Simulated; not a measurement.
# Cu2Ge3Mo: a trial structure relaxed, part 3 of 4

The task: take a trial cell of Cu2Ge3Mo to zero force and stress.

DFT PBE, scalar-relativistic, plane waves, PAW. Earlier steps stand in the parts before.

**4. Coarse relaxation, continued**

The end of the coarse run is made exact in the group found at a tolerance of 0.06 Å and reduced to its primitive cell.

Input file input.yaml:

```yaml
crystal:
  lattice:
    - [3.6907002353, 0.0, 0.0]
    - [0.0, 3.6907002353, 0.0]
    - [0.0, 0.0, 6.8093567194]
  atoms:
    - { symbol: Cu, position: [0.0, 0.5, 0.6945225038] }
    - { symbol: Cu, position: [0.5, 0.0, 0.3054774962] }
    - { symbol: Ge, position: [0.0, 0.5, 0.3290693563] }
    - { symbol: Ge, position: [0.5, 0.0, 0.6709306437] }
    - { symbol: Ge, position: [0.5, 0.5, 0.0] }
    - { symbol: Mo, position: [0.0, 0.0, 0.0] }
basis:
  ecutwfc: 420
kpoints:
  mp_grid: { grid: [6, 6, 4] }
hamiltonian:
  xc: pbe
scf:
  occupations: { method: gaussian, width: 0.1 }
  lower_state_search: "off"
output:
  forces: true
  stress: true
  eigenvalues: true
relax:
  adjacent_minimum: "off"
  f_tol: 0.04
  max_steps: 70
  cell: { stress_tol: 0.4 }
```

On the command line:

```
$ dft run input.yaml --threads 1 --pin off --max-ram 2560MiB --backend cpu --events-out ev --progress --plain --runs-dir out
```

Log (excerpt; [...] marks lines left out):

```text
[...]
relax step   5: F+E_penalty+E_count = -31090.37080661 eV  Δ(F+E_penalty+E_count) = -1.663e-5 eV  max|allowed force component| = 1.496e-3 eV/Å  Δτ_max = 0.0000 Å  P = +0.037 GPa  Ω = 92.844 Å³  stress off target by 4.50e-2 GPa  SCF on the basis re-selected at this cell (its energy is not [...]
SCF converged after 6 iterations
Free energy (F): -31090.370807 eV
[...]
E sigma→0 (E₀):  -31090.361247 eV
[...]
    - [0.0, 3.670787666908715, 0.0]
    - [-4.635451170544656e-33, 0.0, 6.890287563978766]
  atoms:
    - { symbol: Cu, position: [1.0128184637783202e-33, 0.5, 0.6972832245259949] }
    - { symbol: Cu, position: [0.5, 0.0, 0.3027167754740053] }
    - { symbol: Ge, position: [1.7694766157060924e-33, 0.5, 0.33209120083227867] }
    - { symbol: Ge, position: [0.5, 0.0, 0.6679087991677215] }
    - { symbol: Ge, position: [0.5, 0.5, 2.547558524925774e-19] }
    - { symbol: Mo, position: [-2.5095556917475158e-33, 0.0, 2.547558524925774e-19] }
```

Wall time 76 s (1 thread of Arm Neoverse V2, shared host); peak memory 0.42 GiB.

**5. Spin check on a coarse mesh**

Input file input.yaml:

```yaml
crystal:
  lattice:
    - [3.6707876669, 0.0, 0.0]
    - [0.0, 3.6707876669, 0.0]
    - [0.0, 0.0, 6.890287564]
  atoms:
    - { symbol: Cu, position: [0.0, 0.5, 0.6972832245] }
    - { symbol: Cu, position: [0.5, 0.0, 0.3027167755] }
    - { symbol: Ge, position: [0.0, 0.5, 0.3320912008] }
    - { symbol: Ge, position: [0.5, 0.0, 0.6679087992] }
    - { symbol: Ge, position: [0.5, 0.5, 0.0] }
    - { symbol: Mo, position: [0.0, 0.0, 0.0], spin: 1.0 }
basis:
  ecutwfc: 420
kpoints:
  mp_grid: { grid: [6, 6, 4] }
hamiltonian:
  xc: pbe
scf:
  occupations: { method: gaussian, width: 0.1 }
  lower_state_search: "off"
output:
  forces: true
  stress: true
  eigenvalues: true
  populations: true
magnetization:
  spin_polarized: true
```

On the command line:

```
$ dft run input.yaml --threads 1 --pin off --max-ram 2560MiB --backend cpu --events-out ev --progress --plain --runs-dir out
```

Log (excerpt; [...] marks lines left out):

```text
[...]
SCF converged after 18 iterations
Magnetization: -0.0000 μB (47.0000 up, 47.0000 down)
Absolute magnetization: 0.0000 μB (∫|ρ↑−ρ↓|, with the PAW one-centre terms)
Spin contamination: 0.0000 ħ² per cell (⟨S²⟩ above its minimum at these occupations)
[...]
        0.000000       0.044963       0.000000
        0.000000       0.000000       0.021788
  P = ⅓ Tr σ = 0.0372 GPa (0.372 kbar)
--- Band table (eV; the first three rows and the last of 60) ---
[...]
--- Löwdin populations: 6 sites ---
  site symbol       q [e]    m [muB]
     0     Cu     18.3340     0.0000
     1     Cu     18.3340     0.0000
     2     Ge     14.4420     0.0000
     3     Ge     14.4420     0.0000
     4     Ge     14.0881     0.0000
     5     Mo     14.0250    -0.0000
  spilling = 0.003563 (of n_electrons = 94.000000)
```

Run time: 62 s. Hardware: 1 thread of Arm Neoverse V2, shared host; peak memory 0.48 GiB.

Per atom:

| atom | Löwdin electrons |
| --- | --- |
| Cu1 | 18.33 |
| Cu2 | 18.33 |
| Ge3 | 14.44 |
| Ge4 | 14.44 |
| Ge5 | 14.09 |
| Mo6 | 14.02 |

The Löwdin counts miss 0.34 of the 94 electrons, which the atomic orbitals do not span, so they are no charges.

The same cell is solved with trial moments on Mo. The largest site moment that stays is 0.00 μB and the cell's total 0.00 μB. The workflow keeps spin only above 0.25 μB on a site, so the next run goes without spin.

(Continued in part 4 of 4.)
